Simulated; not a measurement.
# Zn3Cu: a trial structure relaxed, part 3 of 3

Where does Zn3Cu go from the start given, DyCl3 type (Cmcm, No. 63)?

DFT PBE, scalar-relativistic, plane waves, PAW.

## (4) Relaxing cell and atoms

Contents of input.yaml:

```yaml
crystal:
  lattice:
    - [1.3374720254, -4.9798857481, 0.0]
    - [1.3374720254, 4.9798857481, 0.0]
    - [0.0, 0.0, 8.4140891666]
  atoms:
    - { symbol: Zn, position: [0.4771651991, 0.5228348009, 0.25] }
    - { symbol: Zn, position: [0.5228348009, 0.4771651991, 0.75] }
    - { symbol: Zn, position: [0.8680639449, 0.1319360551, 0.5242516965] }
    - { symbol: Zn, position: [0.1319360551, 0.8680639449, 0.0242516965] }
    - { symbol: Zn, position: [0.1319360551, 0.8680639449, 0.4757483035] }
    - { symbol: Zn, position: [0.8680639449, 0.1319360551, 0.9757483035] }
    - { symbol: Cu, position: [0.7499783771, 0.2500216229, 0.25] }
    - { symbol: Cu, position: [0.2500216229, 0.7499783771, 0.75] }
basis:
  ecutwfc: 420
kpoints:
  mp_grid: { grid: [14, 14, 6] }
hamiltonian:
  xc: pbe
scf:
  occupations: { method: gaussian, width: 0.1 }
output:
  forces: true
  stress: true
  eigenvalues: true
  write_density: true
  write_potential: true
  elf: true
  volumetric_format: npy
relax:
  adjacent_minimum: "off"
  f_tol: 0.01
  max_steps: 80
  cell: { stress_tol: 0.05 }
```

Started as:

```
> dft run input.yaml --threads 1 --pin off --max-ram 2560MiB --backend cpu --events-out ev --progress --plain --runs-dir out
```

Output:

```text
Warning: RAYON_NUM_THREADS=1 ignored (pool sized by the plan → 1); use --threads N
Engine: dft, x86_64-unknown-linux-gnu
Pseudopotentials: kind: paw
Pseudopotential: Zn, paw, valence charge 12, recommended cutoff 420 eV (normal), Zn.paw
Pseudopotential: Cu, paw, valence charge 19, recommended cutoff 420 eV (normal), Cu.paw
Functional definition: PBE
  parameter kappa = 0.804
  parameter beta = 0.06672455060314922
  exchange = pbe_x(kappa = kappa, mu = beta*pi^2/3)
  correlation = pbe_c(beta = beta)
Crystal: 8 atoms, lattice volume = 112.083 Å³
Basis set: ecut = 420 eV, 2237 PW (Γ), exchange–correlation on 72×72×120 points (8 copies of the dense FFT grid, shifted against one another)
Bands: 66, of which v1, the nominal top of the filled ones, is band 55 counted from 1 (54 counted from 0)
Symmetry: 8 space group operations
Space group: Cmcm (ITA 63), of the structure as read, at distance tolerance 4.8e-5 Å
k-points: 228 of 1176
Non-local potential: Zn, projectors of the file, l = 0: 2, l = 1: 2, l = 2: 3, l = 3: 1
Non-local potential: Cu, projectors of the file, l = 0: 3, l = 1: 2, l = 2: 3, l = 3: 1
PAW form: soft (Blöchl's): semilocal exchange-correlation on the pseudo side does not see the compensation charge
PAW one-centre angular grid: Zn, 590 points (default); XC on 64 Gauss nodes
PAW one-centre angular grid: Cu, 590 points (default); XC on 64 Gauss nodes
Initial density: superposition of atomic densities (neutral atoms: chi_scale 0, normalization atom), corrected by the library's trained network
Initial wavefunctions: pseudopotential atomic-orbital guess
Functional: x = pbe(κ = 0.804, μ = 0.2195149727645171), c = pbe(β = 0.06672455060314922)
SCF iter   1: F=—  HF=-33164.826658 eV  |F-HF|=—  |Δ(HF+E_count)|=         —  Δρ=1.95e-3  dr2=3.37e-3  ethr=1.77e-3  ⟨swp⟩=6.4  Hψ=58108  notcnv=0  defer=227
preconditioner: auto → Kerker (q_TF=auto, 2.720 Å⁻¹)  [metal: Δε(μ)=0.006 eV  Ē_g=10.651 eV  σ=0.100 eV  W_gap=0.03  n_scr=38 (ndim 8)  ℏωp=34.0 eV  f_vac=0.000  D(μ)=2.13/eV (n_scr^D=10)]
SCF iter   2: F=—  HF=-33164.827311 eV  |F-HF|=—  |Δ(HF+E_count)|=   6.53e-4  Δρ=9.89e-4  dr2=1.14e-3  ethr=3.07e-6  ⟨swp⟩=2.2  Hψ=29523  notcnv=0  defer=324
SCF iter   3: F=—  HF=-33164.827366 eV  |F-HF|=—  |Δ(HF+E_count)|=   5.47e-5  Δρ=5.88e-4  dr2=4.26e-4  ethr=1.03e-6  ⟨swp⟩=2.9  Hψ=26176  notcnv=0  defer=324
SCF iter   4: F=—  HF=-33164.827280 eV  |F-HF|=—  |Δ(HF+E_count)|=   8.54e-5  Δρ=1.21e-4  dr2=3.48e-5  ethr=3.87e-7  ⟨swp⟩=2.3  Hψ=19956  notcnv=0  defer=324
SCF iter   5: F=—  HF=-33164.827290 eV  |F-HF|=—  |Δ(HF+E_count)|=   9.88e-6  Δρ=8.33e-5  dr2=6.99e-6  ethr=3.16e-8  ⟨swp⟩=2.8  Hψ=25672  notcnv=0  defer=324
SCF iter   6: F=—  HF=-33164.827289 eV  |F-HF|=—  |Δ(HF+E_count)|=   8.06e-7  Δρ=3.13e-5  dr2=7.90e-7  ethr=6.35e-9  ⟨swp⟩=2.0  Hψ=24015  notcnv=0  defer=324
SCF iter   7: F=-33164.827289 eV  HF=-33164.827289 eV  |F-HF|=2.37e-8  |Δ(HF+E_count)|=   1.96e-7  Δρ=9.12e-6  dr2=7.88e-8  ethr=9.09e-11  ⟨swp⟩=13.2  Hψ=129911  notcnv=0
SCF 1 converged in 7 iterations: F = -33164.827289 eV  dr2 = 7.88e-8
relax step   1: F+E_penalty+E_count = -33164.82728899 eV  Δ(F+E_penalty+E_count) = +0.000e0 eV  max|allowed force component| = 1.502e-2 eV/Å  Δτ_max = 0.0000 Å  P = -0.112 GPa  Ω = 112.083 Å³  (7 SCF iters, dr2 threshold 1.00e-7 eV, accepted)
Crystal: 8 atoms, lattice volume = 111.995 Å³
Basis set: ecut = 420 eV, 2229 PW (Γ), exchange–correlation on 72×72×120 points (8 copies of the dense FFT grid, shifted against one another)
Initial density: handed on by an earlier stage of this run
Initial wavefunctions: those handed on with the density
iter 1 solved again at ethr=5.24e-7 eV; its pass at ethr=3.10e-3 eV (dr2=5.77e-4 eV) is discarded
SCF iter   1: F=—  HF=-33164.846823 eV  |F-HF|=—  |Δ(HF+E_count)|=         —  Δρ=8.78e-4  dr2=5.83e-4  ethr=5.24e-7  ⟨swp⟩=2.1  Hψ=76145  notcnv=0
preconditioner: auto → Kerker (q_TF=auto, 2.720 Å⁻¹)  [metal: Δε(μ)=0.019 eV  Ē_g=10.648 eV  σ=0.100 eV  W_gap=0.10  n_scr=38 (ndim 8)  ℏωp=34.0 eV  f_vac=0.000  D(μ)=1.94/eV (n_scr^D=10)]
SCF iter   2: F=—  HF=-33164.846733 eV  |F-HF|=—  |Δ(HF+E_count)|=   8.98e-5  Δρ=4.30e-4  dr2=1.65e-4  ethr=5.24e-7  ⟨swp⟩=2.0  Hψ=16648  notcnv=0
SCF iter   3: F=—  HF=-33164.846710 eV  |F-HF|=—  |Δ(HF+E_count)|=   2.34e-5  Δρ=2.63e-4  dr2=5.86e-5  ethr=1.50e-7  ⟨swp⟩=2.4  Hψ=22741  notcnv=0
SCF iter   4: F=—  HF=-33164.846699 eV  |F-HF|=—  |Δ(HF+E_count)|=   1.02e-5  Δρ=5.85e-5  dr2=3.02e-6  ethr=5.33e-8  ⟨swp⟩=2.4  Hψ=22391  notcnv=0
SCF iter   5: F=—  HF=-33164.846699 eV  |F-HF|=—  |Δ(HF+E_count)|=   1.64e-7  Δρ=2.95e-5  dr2=5.95e-7  ethr=2.74e-9  ⟨swp⟩=2.0  Hψ=25121  notcnv=0
SCF iter   6: F=-33164.846699 eV  HF=-33164.846699 eV  |F-HF|=4.28e-8  |Δ(HF+E_count)|=   3.51e-7  Δρ=7.63e-6  dr2=5.79e-8  ethr=5.41e-10  ⟨swp⟩=10.6  Hψ=123316  notcnv=0
SCF 2 converged in 6 iterations: F = -33164.846699 eV  dr2 = 5.79e-8
  Residual-converged pass: ⟨swp⟩=1.0  Hψ=15960  notcnv=0  max |occ|·‖R‖ = 7.1e-9 eV (tolerance 1.0e-8 eV)  dr2=5.79e-8  dr2_onsite=4.11e-8  max |Δocc| = 3.1e-10
relax step   2: F+E_penalty+E_count = -33164.84669884 eV  Δ(F+E_penalty+E_count) = -1.941e-2 eV  max|allowed force component| = 9.529e-3 eV/Å  Δτ_max = 0.0028 Å  P = +0.007 GPa  Ω = 111.995 Å³  energy of the carried Pulay correction = +6.420e-5 eV  (6 SCF iters, dr2 threshold 8.00e-7 eV, accepted)
Crystal: 8 atoms, lattice volume = 112.370 Å³
Basis set: ecut = 420 eV, 2219 PW (Γ), exchange–correlation on 72×72×120 points (8 copies of the dense FFT grid, shifted against one another)
iter 1 solved again at ethr=1.32e-6 eV; its pass at ethr=3.10e-3 eV (dr2=1.45e-3 eV) is discarded
SCF iter   1: F=—  HF=-33164.859260 eV  |F-HF|=—  |Δ(HF+E_count)|=         —  Δρ=1.35e-3  dr2=1.51e-3  ethr=1.32e-6  ⟨swp⟩=2.6  Hψ=81457  notcnv=0
preconditioner: auto → Kerker (q_TF=auto, 2.719 Å⁻¹)  [metal: Δε(μ)=0.002 eV  Ē_g=10.631 eV  σ=0.100 eV  W_gap=0.01  n_scr=38 (ndim 8)  ℏωp=34.0 eV  f_vac=0.000  D(μ)=1.78/eV (n_scr^D=10)]
SCF iter   2: F=—  HF=-33164.859026 eV  |F-HF|=—  |Δ(HF+E_count)|=   2.34e-4  Δρ=7.98e-4  dr2=6.17e-4  ethr=1.32e-6  ⟨swp⟩=1.3  Hψ=17374  notcnv=0
SCF iter   3: F=—  HF=-33164.858950 eV  |F-HF|=—  |Δ(HF+E_count)|=   7.52e-5  Δρ=3.65e-4  dr2=1.04e-4  ethr=5.61e-7  ⟨swp⟩=2.0  Hψ=24187  notcnv=0
SCF iter   4: F=—  HF=-33164.858897 eV  |F-HF|=—  |Δ(HF+E_count)|=   5.34e-5  Δρ=1.13e-4  dr2=9.70e-6  ethr=9.49e-8  ⟨swp⟩=2.0  Hψ=25440  notcnv=0
iter 5 did not close the SCF: its close was put off for the readings that it lacked (scf_convergence_deferred on its scf_iter line)
SCF iter   5: F=-33164.858895 eV  HF=-33164.858895 eV  |F-HF|=3.75e-7  |Δ(HF+E_count)|=   1.39e-6  Δρ=2.19e-5  dr2=5.61e-7  ethr=8.82e-9  ⟨swp⟩=2.5  Hψ=22828  notcnv=0
SCF iter   6: F=-33164.858895 eV  HF=-33164.858895 eV  |F-HF|=3.86e-7  |Δ(HF+E_count)|=   2.71e-8  Δρ=2.02e-5  dr2=3.33e-7  ethr=5.10e-10  ⟨swp⟩=7.8  Hψ=120649  notcnv=0
the search or the solves at the SCF's close seem to have found levels that the self-consistency loop had missed (the run counts 1). By its estimate they hold under 1e-12 electrons; where the run keeps them, the occupations were computed again with them
SCF 3 converged in 6 iterations: F = -33164.858895 eV  dr2 = 3.33e-7
relax step   3: F+E_penalty+E_count = -33164.85889507 eV  Δ(F+E_penalty+E_count) = -1.220e-2 eV  max|allowed force component| = 2.955e-2 eV/Å  Δτ_max = 0.0045 Å  P = -0.058 GPa  Ω = 112.370 Å³  energy of the carried Pulay correction = -2.070e-4 eV  (6 SCF iters, dr2 threshold 8.00e-7 eV, accepted)
[... 11 lines left out ...]
relax step   4: F+E_penalty+E_count = -33164.85937722 eV  Δ(F+E_penalty+E_count) = -4.822e-4 eV  max|allowed force component| = 2.584e-2 eV/Å  Δτ_max = 0.0063 Å  P = +0.085 GPa  Ω = 112.140 Å³  energy of the carried Pulay correction = -4.104e-5 eV  (6 SCF iters, dr2 threshold 1.13e-7 eV, accepted)
[... 10 lines left out ...]
relax step   5: F+E_penalty+E_count = -33164.85945210 eV  Δ(F+E_penalty+E_count) = -7.488e-5 eV  max|allowed force component| = 5.572e-4 eV/Å  Δτ_max = 0.0031 Å  P = -0.037 GPa  Ω = 112.305 Å³  energy of the carried Pulay correction = -1.601e-4 eV  (6 SCF iters, dr2 threshold 6.73e-8 eV, accepted)
[... 11 lines left out ...]
relax step   6: F+E_penalty+E_count = -33164.85950302 eV  Δ(F+E_penalty+E_count) = -5.092e-5 eV  max|allowed force component| = 1.017e-3 eV/Å  Δτ_max = 0.0002 Å  P = +0.011 GPa  Ω = 112.245 Å³  energy of the carried Pulay correction = -1.170e-4 eV  (6 SCF iters, dr2 threshold 8.82e-9 eV, accepted)
Initial wavefunctions: pseudopotential atomic-orbital guess (no wavefunctions were taken with the density)
iter 1 solved again at ethr=2.65e-8 eV; its pass at ethr=3.10e-3 eV (dr2=2.92e-5 eV) is discarded
SCF iter   1: F=—  HF=-33164.858877 eV  |F-HF|=—  |Δ(HF+E_count)|=         —  Δρ=4.49e-4  dr2=4.96e-6  ethr=2.65e-8  ⟨swp⟩=3.4  Hψ=100248  notcnv=0
preconditioner: auto → Kerker (q_TF=auto, 2.719 Å⁻¹)  [metal: Δε(μ)=0.023 eV  Ē_g=10.631 eV  σ=0.100 eV  W_gap=0.13  n_scr=38 (ndim 8)  ℏωp=34.0 eV  f_vac=0.000  D(μ)=1.77/eV (n_scr^D=10)]
SCF iter   2: F=—  HF=-33164.859414 eV  |F-HF|=—  |Δ(HF+E_count)|=   5.37e-4  Δρ=2.29e-4  dr2=1.42e-6  ethr=4.51e-9  ⟨swp⟩=1.0  Hψ=15048  notcnv=0
SCF iter   3: F=—  HF=-33164.859599 eV  |F-HF|=—  |Δ(HF+E_count)|=   1.85e-4  Δρ=1.57e-5  dr2=1.04e-7  ethr=1.29e-9  ⟨swp⟩=2.5  Hψ=23971  notcnv=0
SCF iter   4: F=—  HF=-33164.859599 eV  |F-HF|=—  |Δ(HF+E_count)|=   1.43e-7  Δρ=1.34e-6  dr2=9.88e-10  ethr=9.50e-11  ⟨swp⟩=2.0  Hψ=27324  notcnv=0
SCF iter   5: F=—  HF=-33164.859599 eV  |F-HF|=—  |Δ(HF+E_count)|=   1.53e-9  Δρ=7.05e-7  dr2=1.41e-10  ethr=1.00e-12  ⟨swp⟩=2.0  Hψ=27609  notcnv=0
SCF iter   6: F=—  HF=-33164.859599 eV  |F-HF|=—  |Δ(HF+E_count)|=  9.90e-10  Δρ=7.02e-7  dr2=3.26e-10  ethr=1.00e-12  ⟨swp⟩=7.4  Hψ=83616  notcnv=0
SCF iter   7: F=-33164.859599 eV  HF=-33164.859599 eV  |F-HF|=7.28e-12  |Δ(HF+E_count)|=    0.00e0  Δρ=1.16e-7  dr2=9.32e-12  ethr=1.00e-12  ⟨swp⟩=5.0  Hψ=87317  notcnv=0
SCF 7 converged in 7 iterations: F = -33164.859599 eV  dr2 = 9.32e-12
relax step   7: F+E_penalty+E_count = -33164.85959921 eV  Δ(F+E_penalty+E_count) = -9.619e-5 eV  max|allowed force component| = 1.087e-3 eV/Å  Δτ_max = 0.0000 Å  P = +0.018 GPa  Ω = 112.245 Å³  stress off target by 2.39e-2 GPa  SCF on the basis re-selected at this cell (its energy is not comparable with the rows above)  (7 SCF iters)
basis re-selected at this cell: Δ(F+E_penalty+E_count) = -9.619e-5 eV, ΔP = +0.007 GPa vs the last step (what re-selecting the basis moved, of the pressure what is left beyond the Pulay correction that the steps carried, after the strain that the cell walked since its last selection, with what the two solves' SCF thresholds leave and, on support functions, any second-order correction that the steps lacked; it is no measure of the basis error at this ecutwfc). This SCF's stress stands 2.39e-2 GPa from its target on what of the cell is left free (relax.cell.stress_tol is 5.00e-2 GPa) and its largest allowed force component is 1.09e-3 eV/Å (relax.f_tol is 1.00e-2 eV/Å): within both
SCF converged after 7 iterations
Free energy (F): -33164.859599 eV
Harris-Foulkes:  -33164.859599 eV  (|F-HF|=7.28e-12)
Internal energy: -33164.850742 eV  (E = F + TS)
E sigma→0 (E₀):  -33164.855171 eV
Entropy (-TS):   -0.008857 eV (-1.107 meV/atom)
Fermi energy:    12.551235 eV
--- Per-component energies (eV) ---
  E_band       = -486.221794
  E_kinetic    = 1386.578639
  E_local      = -18537.280848  (includes V_loc(G=0)·N_el)
  E_nonlocal   = 4444.284714
  E_hartree    = 8012.486975
  E_xc         = -1005.925803
  E_vxc        = -547.655554  (∫ρ·V_xc dr)
  E_paw        = -14276.173616  (= ΣΔE_a)
  E_vpaw       = -3257.120785  (= ΣTr[D̂ρ^β])
  E_aug_tail   = -0.001530  (compensation charges beyond the density's cutoff)
  E_ewald      = -13188.819274
  E_smearing   = -0.008857  (= −TS)
  E_closure    = -0.000000  (closes the sum)
  Σ components = -33164.859599   (vs F -33164.859599, Δ=0.00e0)
--- Forces (eV/Å), atoms counted from 1 ---
  atom   1  Zn     0.00000000     0.00004134     0.00000000
  atom   2  Zn     0.00000000    -0.00004134    -0.00000000
  atom   3  Zn     0.00000000    -0.00108671     0.00000790
  atom   4  Zn     0.00000000     0.00108671     0.00000790
  atom   5  Zn     0.00000000     0.00108671    -0.00000790
  atom   6  Zn     0.00000000    -0.00108671    -0.00000790
  atom   7  Cu     0.00000000     0.00030533    -0.00000000
  atom   8  Cu     0.00000000    -0.00030533     0.00000000
  max |Σ_I F_I| component: 5.42e-20 eV/Å
--- Stress (GPa, compression-positive) ---
        0.015316       0.000000      -0.000000
        0.000000       0.014424      -0.000000
       -0.000000      -0.000000       0.023895
  P = ⅓ Tr σ = 0.0179 GPa (0.179 kbar)
--- Band table (eV; the first three rows and the last of 228) ---
  k-point 0: bands = ["-100.4511", "-100.4511", "-57.8572", "-57.8571", "-57.8381", "-57.8381", "-57.7615", "-57.7615", "2.2091", "3.9143", "4.2440", "4.3772", "4.4040", "4.4551", "4.6299", "4.6703", "4.7567", "4.8160", "4.9588", "4.9710", "5.0098", "5.0127", "5.0553", "5.1335", "5.1667", "5.1848", "5.1948", "5.2376", "5.3090", "5.3673", "5.3724", "5.3736", "5.3939", "5.4113", "5.4225", "5.4552", "5.5601", "5.5803", "5.6060", "5.6179", "5.6338", "7.7474", "8.7787", "8.8045", "8.9449", "9.1935", "9.2846", "9.5331", "9.7647", "9.7695", "9.8029", "9.8182", "10.4582", "10.5460", "10.8418", "10.8555", "13.1177", "13.4821", "13.6008", "18.3457", "18.4222", "18.6933", "19.0572", "22.8988", "23.3845", "23.4687"]
  k-point 1: bands = ["-100.4511", "-100.4511", "-57.8572", "-57.8571", "-57.8381", "-57.8381", "-57.7615", "-57.7615", "2.2714", "3.6146", "4.3334", "4.4024", "4.4028", "4.4677", "4.6155", "4.6597", "4.7552", "4.8133", "4.9084", "4.9427", "5.0340", "5.0368", "5.0766", "5.1332", "5.1773", "5.1810", "5.1932", "5.2504", "5.3087", "5.3404", "5.3583", "5.3705", "5.3944", "5.4099", "5.4383", "5.4519", "5.5463", "5.5973", "5.6187", "5.6330", "5.9365", "7.7874", "8.7439", "8.7720", "8.9553", "9.1446", "9.2726", "9.5349", "9.7680", "9.7720", "9.8007", "9.8147", "10.2937", "10.4598", "10.5178", "10.8225", "13.3733", "13.6803", "14.2918", "17.2032", "17.3656", "19.8019", "20.2311", "21.4671", "23.4546", "23.5458"]
  k-point 2: bands = ["-100.4511", "-100.4511", "-57.8571", "-57.8571", "-57.8381", "-57.8381", "-57.7615", "-57.7615", "2.4564", "3.1600", "4.3913", "4.4054", "4.4281", "4.4829", "4.5866", "4.6309", "4.7595", "4.7980", "4.8808", "4.9094", "5.0346", "5.0470", "5.1357", "5.1514", "5.1603", "5.1977", "5.2147", "5.2617", "5.3072", "5.3084", "5.3500", "5.3615", "5.3965", "5.4061", "5.4473", "5.4970", "5.5113", "5.5738", "5.6210", "5.6298", "6.6611", "7.8370", "8.5877", "8.6471", "8.9834", "9.0791", "9.1769", "9.5175", "9.6762", "9.7765", "9.7795", "9.7945", "9.8050", "10.2000", "10.6198", "10.7610", "14.0240", "14.2326", "15.6174", "16.0120", "16.2624", "19.1443", "21.7178", "21.7466", "23.6642", "23.7746"]
  k-point 227: bands = ["-100.4511", "-100.4511", "-57.8571", "-57.8571", "-57.8381", "-57.8381", "-57.7615", "-57.7615", "3.9861", "3.9861", "4.0920", "4.0920", "4.4310", "4.4310", "4.6648", "4.6648", "4.7923", "4.7923", "4.9953", "4.9953", "5.0505", "5.0505", "5.0652", "5.0652", "5.1874", "5.1874", "5.1915", "5.1915", "5.2779", "5.2779", "5.3181", "5.3181", "5.3618", "5.3618", "5.5001", "5.5001", "5.5324", "5.5324", "5.5407", "5.5407", "5.6636", "5.6636", "8.2876", "8.2876", "8.5274", "8.5274", "9.0984", "9.0984", "9.7899", "9.7899", "9.8284", "9.8284", "10.2333", "10.2333", "10.6157", "10.6157", "17.6233", "17.6233", "18.1695", "18.1695", "18.7331", "18.7331", "19.6198", "19.6198", "22.1218", "22.1218"]
--- Relaxed structure (6 steps of the walk, 6 accepted, 1 SCFs on fresh bases) ---
  F+E_penalty+E_count = -33164.85959921 eV   max|allowed force component| = 1.087e-3 eV/Å   (the final SCF, on the basis selected at the relaxed cell)
  cell:  # Å, volume = 112.2453 Å³
    - [1.3743654585149994, -4.915422039426227, 0.0]
    - [1.3743654585149994, 4.915422039426227, 0.0]
    - [0.0, 0.0, 8.307589322444056]
  atoms:
    - { symbol: Zn, position: [0.4764010873311017, 0.5235989126688982, 0.25] }
    - { symbol: Zn, position: [0.5235989126688982, 0.4764010873311017, 0.7499999999999999] }
    - { symbol: Zn, position: [0.8680928665626637, 0.1319071334373363, 0.5247851374880687] }
    - { symbol: Zn, position: [0.1319071334373363, 0.8680928665626637, 0.024785137488068675] }
    - { symbol: Zn, position: [0.1319071334373363, 0.8680928665626637, 0.47521486251193124] }
    - { symbol: Zn, position: [0.8680928665626637, 0.1319071334373363, 0.9752148625119312] }
    - { symbol: Cu, position: [0.7492245356204854, 0.25077546437951487, 0.25] }
    - { symbol: Cu, position: [0.25077546437951487, 0.7492245356204854, 0.7499999999999999] }
```

Wall time 25 min (1 thread of an x86-64 CPU, shared host); peak memory 1.3 GiB.

Relaxation path:

| step | energy from step 1 (eV/cell) | largest force component (eV/Å) | pressure (GPa) | volume (Å³) |
| --- | --- | --- | --- | --- |
| 1 | 0.0000 | 0.0150 | -0.11 | 112.08 |
| 2 | -0.0194 | 0.0095 | 0.01 | 111.99 |
| 3 | -0.0316 | 0.0296 | -0.06 | 112.37 |
| 4 | -0.0321 | 0.0258 | 0.09 | 112.14 |
| 5 | -0.0322 | 0.0006 | -0.04 | 112.30 |
| 6 | -0.0322 | 0.0010 | 0.01 | 112.25 |
| 7 | -0.0323 | 0.0011 | 0.02 | 112.25 |

Step 1 is the start. Step 7 repeats the geometry before it on a plane-wave basis chosen anew for that cell, so its energy need not be comparable with the rows above.

Lengths and angles in the start's conventional setting:

|  | before | after | change |
| --- | --- | --- | --- |
| a (Å) | 2.675 | 2.749 | +2.8 % |
| b (Å) | 9.960 | 9.831 | -1.3 % |
| c (Å) | 8.414 | 8.308 | -1.3 % |
| volume (Å³/atom) | 14.01 | 14.03 | +0.1 % |
| shortest distance (Å) | 2.590 | 2.565 | -1.0 % |
| space group (0.01 Å) | Cmcm | Cmcm | same |

The run keeps the 8 symmetry operations of the start, so it could not have lowered the symmetry.

Axes a, b and c in the maps are those of this run's conventional cell (a, b, c = 2.749, 9.831, 8.308 Å).

Density in a lattice plane of the grid's cell (edges 9.83 and 8.31 Å, at 0.000 of the third edge), which holds Zn and Cu.

Values in e/Å³, 10 rows by 12 columns:
```
 0.18  0.79  1.16  0.18  0.12  0.15  0.18  0.17  0.21  0.26  0.31  0.24
 0.18  0.14  0.16  0.19  0.17  1.10  5.94  0.26  0.64 15.69  0.60  0.18
 0.18  0.14  0.16  0.19  0.17  1.10  5.94  0.26  0.64 15.69  0.60  0.18
 0.18  0.79  1.16  0.18  0.12  0.15  0.18  0.17  0.21  0.26  0.31  0.24
 0.25  4.22 10.06  0.26  0.19  0.16  0.12  0.16  0.19  0.26 10.06  4.22
 0.18  0.24  0.31  0.26  0.21  0.17  0.18  0.15  0.12  0.18  1.16  0.79
 0.18  0.18  0.60 15.69  0.64  0.26  5.94  1.10  0.17  0.19  0.16  0.14
 0.18  0.18  0.60 15.69  0.64  0.26  5.94  1.10  0.17  0.19  0.16  0.14
 0.18  0.24  0.31  0.26  0.21  0.17  0.18  0.15  0.12  0.18  1.16  0.79
 0.25  4.22 10.06  0.26  0.19  0.16  0.12  0.16  0.19  0.26 10.06  4.22
```
Columns run along the first of these edges and rows up along the second, over one cell in 12 and 10 even steps from the bottom left corner. Atoms in the plane (fractional): Zn at (0.52, 0.25), Zn at (0.48, 0.75), Zn at (0.13, 0.52), Zn at (0.87, 0.02), Zn at (0.87, 0.48), Zn at (0.13, 0.98), Cu at (0.25, 0.25), Cu at (0.75, 0.75).

ELF in the same plane.

Ten even steps from '0' (0.00) to '9' (0.91):
```
320001222222233333321122
322222222222223432222333
322223223210012312321343
222222223200012225951233
322223223210012312321343
322222222222223432222333
320001222222233333321122
320001233222222233210002
322112333333222222210002
333322223432222222222222
334312321321001232232222
233215952221000232222222
334312321321001232232222
333322223432222222222222
322112333333222222210002
320001233222222233210002
```
Columns run along the first of these edges and rows up along the second, over one cell in 24 and 16 even steps from the bottom left corner. Atoms in the plane (fractional): Zn at (0.52, 0.25), Zn at (0.48, 0.75), Zn at (0.13, 0.52), Zn at (0.87, 0.02), Zn at (0.87, 0.48), Zn at (0.13, 0.98), Cu at (0.25, 0.25), Cu at (0.75, 0.75).

Both are smooth fields of the valence electrons: close to the nuclei they are not physical.

## (5) Results

What follows sums up all 3 parts. Changes of volume or cell count from the first structure of part 1.

Formation energies count from the elements, computed with the same settings in runs not shown here.

| quantity | value |
| --- | --- |
| cell (conventional) | a = 2.749 Å, b = 9.831 Å, c = 8.308 Å, α = 90.00°, β = 90.00°, γ = 90.00° |
| space group | Cmcm (No. 63) |
| volume | 14.03 Å³/atom |
| gap on the mesh | none (metal) |
| formation energy from the elements | -0.040 eV/atom |

**Reading.** The space group stayed Cmcm, and from the first guess the volume went from 14.07 to 14.03 Å³/atom. With -0.04 eV/atom it lies under the elements, which doesn't yet make it stable against other compounds of them.
